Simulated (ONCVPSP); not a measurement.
**Co: generating and testing an ONCV potential**

Task: generate the file, and judge it by its errors in other configurations, its logarithmic derivatives, its ghosts and its cutoff.

The numbers are computed with ONCVPSP 4.0.1.1 (patched build) (LDA (Perdew-Wang 92), scalar-relativistic, spin-unpolarised reference atom).

## Step 1: Starting point

The settings as typed:

```
element                 : cobalt (Co, Z = 27)
type                    : optimised norm-conserving Vanderbilt (ONCV)
frozen core             : [Ne]
valence charge          : 17
reference configuration : 3s2 3p6 3d7 4s1.75 4p0.25
partial waves           : 3s+4s: rc 1.10 bohr, ncon 3, nbas 7, qcut 8.8 1/bohr, 2 projectors; 3p+4p: rc 1.38 bohr, ncon 4, nbas 7, qcut 6.7 1/bohr, 2 projectors; 3d: rc 1.10 bohr, ncon 3, nbas 8, qcut 12.4 1/bohr, 2 projectors, debl 3.4 Ha
local potential         : polynomial inside 0.90 bohr (lpopt 4, dvloc0 3 Ha)
core correction         : not asked for
```

The nodes and maxima of the atom's own shells, from an earlier all-electron run, set the scale for the radii.

All-electron outer shells of the reference configuration (LDA (PZ), scalar-relativistic, ld1.x):

```json
{"shell": "2s", "level (eV)": "-897.56", "outermost node (bohr)": "0.08", "outermost maximum (bohr)": "0.21"}
{"shell": "2p", "level (eV)": "-769.93", "outermost node (bohr)": "–", "outermost maximum (bohr)": "0.17"}
{"shell": "3s", "level (eV)": "-102.36", "outermost node (bohr)": "0.31", "outermost maximum (bohr)": "0.67"}
{"shell": "3p", "level (eV)": "-66.01", "outermost node (bohr)": "0.28", "outermost maximum (bohr)": "0.68"}
{"shell": "3d", "level (eV)": "-8.94", "outermost node (bohr)": "–", "outermost maximum (bohr)": "0.66"}
{"shell": "4s", "level (eV)": "-6.00", "outermost node (bohr)": "0.96", "outermost maximum (bohr)": "2.29"}
{"shell": "4p", "level (eV)": "-1.65", "outermost node (bohr)": "1.05", "outermost maximum (bohr)": "3.17"}
```

## Step 2: Generation

Contents of Co.dat:

```
# ATOM AND REFERENCE CONFIGURATION
# atsym  z   nc   nv     iexc    psfile
  Co 27.00    3    5  -001012      upf
#
#   n    l    f
    1    0    2.00
    2    0    2.00
    2    1    6.00
    3    0    2.00
    3    1    6.00
    3    2    7.00
    4    0    1.75
    4    1    0.25
#
# PSEUDOPOTENTIAL AND OPTIMIZATION
# lmax
    2
#
#   l,   rc,      ep,       ncon, nbas, qcut
    0    1.10    0.00    3    7    8.80
    1    1.38    0.00    4    7    6.70
    2    1.10    0.00    3    8   12.40
#
# LOCAL POTENTIAL
# lloc, lpopt,  rc(5),   dvloc0
    4    4    0.90    3.00
#
# VANDERBILT-KLEINMAN-BYLANDER PROJECTORs
# l, nproj, debl
    0    2    0.40
    1    2    2.00
    2    2    3.40
#
# MODEL CORE CHARGE
# icmod, fcfact, rcfact
    0    0.00    0.00
#
# LOG DERIVATIVE ANALYSIS
# epsh1, epsh2, depsh
   -5.00    5.00    0.04
#
# OUTPUT GRID
# rlmax, drl
    6.00    0.01
#
# TEST CONFIGURATIONS
# ncnf
    4
# nvcnf
#   n    l    f
    5
    3    0    2.00
    3    1    6.00
    3    2    7.00
    4    0    2.00
    4    1    0.00
#
    5
    3    0    2.00
    3    1    6.00
    3    2    7.00
    4    0    1.00
    4    1    0.00
#
    5
    3    0    2.00
    3    1    6.00
    3    2    7.00
    4    0    0.00
    4    1    0.00
#
    5
    3    0    2.00
    3    1    6.00
    3    2    8.00
    4    0    1.00
    4    1    0.00
#
```

The run is started by

```sh
oncvpsp.x < Co.dat > Co.out
```

Output in Co.out (without the consistency checks and plot data):

```text
ONCVPSP  (Optimized Norm-Conservinng Vanderbilt PSeudopotential)
scalar-relativistic version 4.0.1.1, modified

#   n    l    f        energy (Ha)
    1    0    2.00    -2.7845777E+02
    2    0    2.00    -3.2984451E+01
    2    1    6.00    -2.8293810E+01
    3    0    2.00    -3.7618470E+00
    3    1    6.00    -2.4257783E+00
    3    2    7.00    -3.2857650E-01
    4    0    1.75    -2.2023919E-01
    4    1    0.25    -6.0336826E-02

Reference configufation results
  iterations    34
  all-electron total energy (Ha)   -1.39073796D+03

Begin loop to  construct optimized pseudo wave functions
and semi-local pseudopoentials for all angular momenta

Calculating optimized projector #   1

 for l=   0

    Fraction of norm inside rc  0.870339
    Optimizing pswf for qcut=   8.81 a_B^-1,  ecut=  38.79 Ha
    Residual kinetic energy error=  1.13D-04 Ha

    Energy error per electron        Cutoff
         Ha          eV             Ha
         0.01000     0.27211       23.32
         0.00100     0.02721       31.84
         0.00010     0.00272       40.07
         0.00001     0.00027      156.39

Calculating optimized projector #   2

 for l=   0

    Fraction of norm inside rc  0.030457
    Optimizing pswf for qcut=   8.81 a_B^-1,  ecut=  38.79 Ha
    Residual kinetic energy error=  3.53D-05 Ha

    Energy error per electron        Cutoff
         Ha          eV             Ha
         0.01000     0.27211        8.50
         0.00100     0.02721       27.08
         0.00010     0.00272       35.37
         0.00001     0.00027       57.91

Calculating optimized projector #   1

 for l=   1

    Fraction of norm inside rc  0.936809
    Optimizing pswf for qcut=   6.71 a_B^-1,  ecut=  22.54 Ha
    Residual kinetic energy error=  8.26D-03 Ha

    Energy error per electron        Cutoff
         Ha          eV             Ha
         0.01000     0.27211       22.10
         0.00100     0.02721       63.98
         0.00010     0.00272       79.75
         0.00001     0.00027      109.10

Calculating optimized projector #   2

 for l=   1

    Fraction of norm inside rc  0.017272
    Optimizing pswf for qcut=   6.71 a_B^-1,  ecut=  22.54 Ha
    Residual kinetic energy error=  6.27D-04 Ha

    Energy error per electron        Cutoff
         Ha          eV             Ha
         0.01000     0.27211       14.65
         0.00100     0.02721       21.26
         0.00010     0.00272       29.72
         0.00001     0.00027       68.03

   Wellstate for l =  2  n =  5
     eigenvalue =   3.0714
     asymptotic potential =   3.5714
     half-point radius =  2.7709

Calculating optimized projector #   1

 for l=   2

    Fraction of norm inside rc  0.628957
    Optimizing pswf for qcut=  12.41 a_B^-1,  ecut=  77.06 Ha
    Residual kinetic energy error=  3.28D-05 Ha

    Energy error per electron        Cutoff
         Ha          eV             Ha
         0.01000     0.27211       55.14
         0.00100     0.02721       64.85
         0.00010     0.00272       72.73
         0.00001     0.00027      193.80

Calculating optimized projector #   2

 for l=   2

    Fraction of norm inside rc  0.068203
    Optimizing pswf for qcut=  12.41 a_B^-1,  ecut=  77.06 Ha
    Residual kinetic energy error=  7.48D-05 Ha

    Energy error per electron        Cutoff
         Ha          eV             Ha
         0.01000     0.27211       54.81
         0.00100     0.02721       66.43
         0.00010     0.00272       75.98
         0.00001     0.00027      179.11

Construct Vanderbilt / Kleinmman-Bylander projectors

B matrix Hermiticity error, ll=   0
   1   2    3.7655E-04

  Orthonormal projector coefficients  1.0481E+01  1.8788E+00

B matrix Hermiticity error, ll=   1
   1   2    1.3949E-04

  Orthonormal projector coefficients -1.7151E+00 -1.6012E+00

B matrix Hermiticity error, ll=   2
   1   2   -3.6031E-04

  Orthonormal projector coefficients -1.4258E+01 -3.4492E+00

Pseudoatom total energy -143.463941

Diagnostic tests using Vanderbilt-Kleinman-Bylander pseudopotentials
  1 or more projectors used as specified by nproj input data

   l    rcore       rmatch      e in        delta e   norm test  slope test

   0   1.1033030   1.1368017  -3.7618470   0.0000839   1.0001876   1.0002146
   0   1.1033030   1.1368017  -0.2202392   0.0000086   1.0000810   1.0000705

   1   1.3848989   1.4269474  -2.4257783  -0.0000060   1.0001906   1.0001912
   1   1.3848989   1.4269474  -0.0603368   0.0000028   1.0000514   1.0000469

   2   1.1033030   1.1368017  -0.3285765  -0.0000772   1.0000801   0.9999606
   2   1.1033030   1.1368017   3.0714235  -0.0000413   1.0003933   1.0003933

 Testing for bound ghosts
   n   l    E NL Schr. Eq   E Basis Diag.   E Cutoff

   1   0       -3.761763       -3.761806    155.43
   2   0       -0.220231        0.084579    155.43

   2   1       -2.425784       -2.425760    116.75
   3   1       -0.060334        0.158704    116.75

   3   2       -0.328654       -0.314410    282.77

 Testing for highly-localized positive-energy ghosts
       l    <radius>/rc     E Basis Diag.   E Cutoff

Test configuration 0

   n   l     f        eae           eps        diff
   1   0  2.0000 -278.45776933
   2   0  2.0000  -32.98445093
   2   1  6.0000  -28.29381013
   3   0  2.0000   -3.76184703   -3.76176312    8.39D-05
   3   1  6.0000   -2.42577829   -2.42578429   -6.00D-06
   3   2  7.0000   -0.32857650   -0.32865367   -7.72D-05
   4   0  1.7500   -0.22023919   -0.22023060    8.59D-06
   4   1  0.2500   -0.06033683   -0.06033405    2.78D-06

    Total energies and differences
      AE_ref= -1.39073796D+03  AE_tst= -1.39073796D+03  dif=  0.00D+00
      PS_ref= -1.43463941D+02  PS_tst= -1.43463941D+02  dif= -1.99D-13
      PSP excitation error=  1.99D-13

Test configuration 1

   n   l     f        eae           eps        diff
   1   0  2.0000 -278.43961764
   2   0  2.0000  -32.96719592
   2   1  6.0000  -28.27650171
   3   0  2.0000   -3.74375572   -3.74366921    8.65D-05
   3   1  6.0000   -2.40765133   -2.40763204    1.93D-05
   3   2  7.0000   -0.31094340   -0.31099277   -4.94D-05
   4   0  2.0000   -0.20850416   -0.20850183    2.32D-06

    Total energies and differences
      AE_ref= -1.39073796D+03  AE_tst= -1.39077762D+03  dif= -3.97D-02
      PS_ref= -1.43463941D+02  PS_tst= -1.43503602D+02  dif= -3.97D-02
      PSP excitation error=  2.87D-06

Test configuration 2

   n   l     f        eae           eps        diff
   1   0  2.0000 -278.76873356
   2   0  2.0000  -33.28926021
   2   1  6.0000  -28.59917884
   3   0  2.0000   -4.07085381   -4.07058993    2.64D-04
   3   1  6.0000   -2.73511712   -2.73516717   -5.00D-05
   3   2  7.0000   -0.63530746   -0.63551732   -2.10D-04
   4   0  1.0000   -0.48042691   -0.48036785    5.91D-05

    Total energies and differences
      AE_ref= -1.39073796D+03  AE_tst= -1.39043626D+03  dif=  3.02D-01
      PS_ref= -1.43463941D+02  PS_tst= -1.43162238D+02  dif=  3.02D-01
      PSP excitation error= -4.44D-06

Test configuration 3

psatom: WARNING lschvkbb convergence error n,l,iter=   3   1   5
ea(ii),et,emin,emax -7.137663E-02 -7.851430E-02 -7.851430E-02 -7.851430E-02
run_config: WARNING for fully non-local PS atom, stg. 1
 WARNING no output for configuration 4

Test configuration 4

   n   l     f        eae           eps        diff
   1   0  2.0000 -278.26600367
   2   0  2.0000  -32.77219240
   2   1  6.0000  -28.08367665
   3   0  2.0000   -3.56826768   -3.56703478    1.23D-03
   3   1  6.0000   -2.23687720   -2.23677857    9.86D-05
   3   2  8.0000   -0.16532251   -0.16542452   -1.02D-04
   4   0  1.0000   -0.16908243   -0.16892482    1.58D-04

    Total energies and differences
      AE_ref= -1.39073796D+03  AE_tst= -1.39082344D+03  dif= -8.55D-02
      PS_ref= -1.43463941D+02  PS_tst= -1.43549591D+02  dif= -8.57D-02
      PSP excitation error=  1.69D-04
```

It took 5 s on 1 thread of Neoverse-N1, shared host.

All-electron and pseudo partial waves u(r) = r·R(r), from the program's wave files:

```tsv
r (bohr)	3d AE	3d PS
0.069	0.0344	0.0060
0.138	0.1622	0.0455
0.207	0.3402	0.1392
0.276	0.5204	0.2893
0.345	0.6751	0.4779
0.414	0.7938	0.6747
0.483	0.8760	0.8472
0.552	0.9253	0.9703
0.621	0.9482	1.0350
0.690	0.9506	1.0452
0.759	0.9381	1.0166
0.828	0.9152	0.9671
0.897	0.8853	0.9118
0.966	0.8509	0.8600
1.035	0.8141	0.8153
1.104	0.7760	0.7760
1.173	0.7377	0.7377
1.242	0.6999	0.6998
1.311	0.6629	0.6629
1.380	0.6272	0.6271
1.449	0.5928	0.5928
1.518	0.5599	0.5599
1.587	0.5286	0.5286
1.656	0.4989	0.4988
1.725	0.4707	0.4706
1.794	0.4440	0.4439
```

## Step 3: The configuration tests of the same run

1 test gave no usable energy difference (3s2 3p6 3d7 4s0 4p0).

Energies count from the reference configuration 3s2 3p6 3d7 4s1.75 4p0.25; the error is all-electron less pseudo.

| valence configuration | charge | ΔE all-electron (eV) | error AE − PS (meV) |
| --- | --- | --- | --- |
| 3s2 3p6 3d7 4s2 4p0 | 0 | -1.079 | +0.1 |
| 3s2 3p6 3d7 4s1 4p0 | +1 | 8.210 | -0.1 |
| 3s2 3p6 3d8 4s1 4p0 | 0 | -2.326 | +4.6 |

## Step 4: Scattering by logarithmic derivatives

Taken from the files of the generation run. The phase is arctan(r·R′/R) of the radial function R, unwrapped, with energies in Ha. A pole is an energy at which the radial function vanishes at the test radius. The pseudo phase is shifted by a multiple of π to meet the all-electron one at the reference energy. Levels narrower than the energy grid can be missing from the poles. The last column is the largest difference on the grid between −0.5 and +0.5 Ha.

| channel | radius (bohr) | reference (Ha) | poles AE | poles PS | window around the reference with phases within 0.05 rad (Ha) | largest difference near zero (rad) |
| --- | --- | --- | --- | --- | --- | --- |
| s | 1.12 | -0.22 | -2.15 | -2.15 | the whole range | 0.000 |
| p | 1.40 | -0.06 | -1.90 | -1.90 | the whole range | 0.000 |
| d | 1.12 | -0.33 | 1.42 | 1.42 | the whole range | 0.000 |

Phases (rad) along the scan:

```tsv
E (Ha)	s AE	s PS	d AE	d PS
-4.96	-0.430	-0.429	1.143	1.144
-4.48	-0.894	-0.894	1.105	1.105
-4.00	-1.172	-1.172	1.054	1.055
-3.52	-1.337	-1.337	0.987	0.988
-3.04	-1.444	-1.444	0.892	0.892
-2.56	-1.520	-1.520	0.748	0.748
-2.08	-1.578	-1.578	0.515	0.515
-1.60	-1.627	-1.627	0.129	0.129
-1.12	-1.669	-1.669	-0.396	-0.396
-0.64	-1.708	-1.708	-0.857	-0.858
-0.16	-1.746	-1.746	-1.153	-1.153
0.32	-1.784	-1.784	-1.335	-1.335
0.80	-1.826	-1.826	-1.457	-1.457
1.28	-1.872	-1.872	-1.548	-1.548
1.76	-1.925	-1.925	-1.622	-1.622
2.24	-1.989	-1.989	-1.687	-1.687
2.72	-2.070	-2.069	-1.751	-1.751
3.20	-2.177	-2.175	-1.818	-1.818
3.68	-2.322	-2.320	-1.894	-1.894
4.16	-2.527	-2.522	-1.988	-1.987
4.64	-2.810	-2.801	-2.112	-2.111
```

## Step 5: Plane-wave cutoff and ghosts

Read off the output, the cutoffs (Ha) at which the residual kinetic energy of the hardest occupied pseudo-wave falls to 1 and 0.1 mHa per electron: 65 Ha and 80 Ha.

The program's own ghost test: no bound ghost flagged; no localised positive-energy state flagged.

Cutoff (Ha) at which the first wave of each channel reaches a given error (Ha per electron):

```tsv
error	s	p	d
1.0e-02	23.3	22.1	55.1
3.2e-03	28.1	35.4	60.4
1.0e-03	31.8	64.0	64.9
3.2e-04	35.2	73.1	68.8
1.0e-04	40.1	79.7	72.7
3.2e-05	109.5	86.4	77.6
1.0e-05	156.4	109.1	193.8
```

## Step 6: Summary of results

```
                                                quantity                                                value
  cutoffs for 1 and 0.1 mHa per electron, occupied waves                                      65 Ha and 80 Ha
                                            bound ghosts                                           none found
                                          GHOST(+) flags                                   none at low energy
                            largest test error (AE − PS)  +4.6 meV, for 3s2 3p6 3d8 4s1 4p0 (1 test unsolved)
largest phase difference near zero energy, channels read                                            0.000 rad
```

The worst unpolarised test, 3s2 3p6 3d8 4s1 4p0, is off by 4.6 meV on 2.3 eV; by total energies transferability rates as very good where solved. Of the tests 1 gave no usable energy difference, which is a warning in itself. By its cutoff, 65 Ha for the looser tolerance, it is hard. No bound ghost shows below the valence levels. Near zero energy the phases of the channels with partial waves agree within 0.001 rad. All of this concerns the isolated atom, not yet a solid.
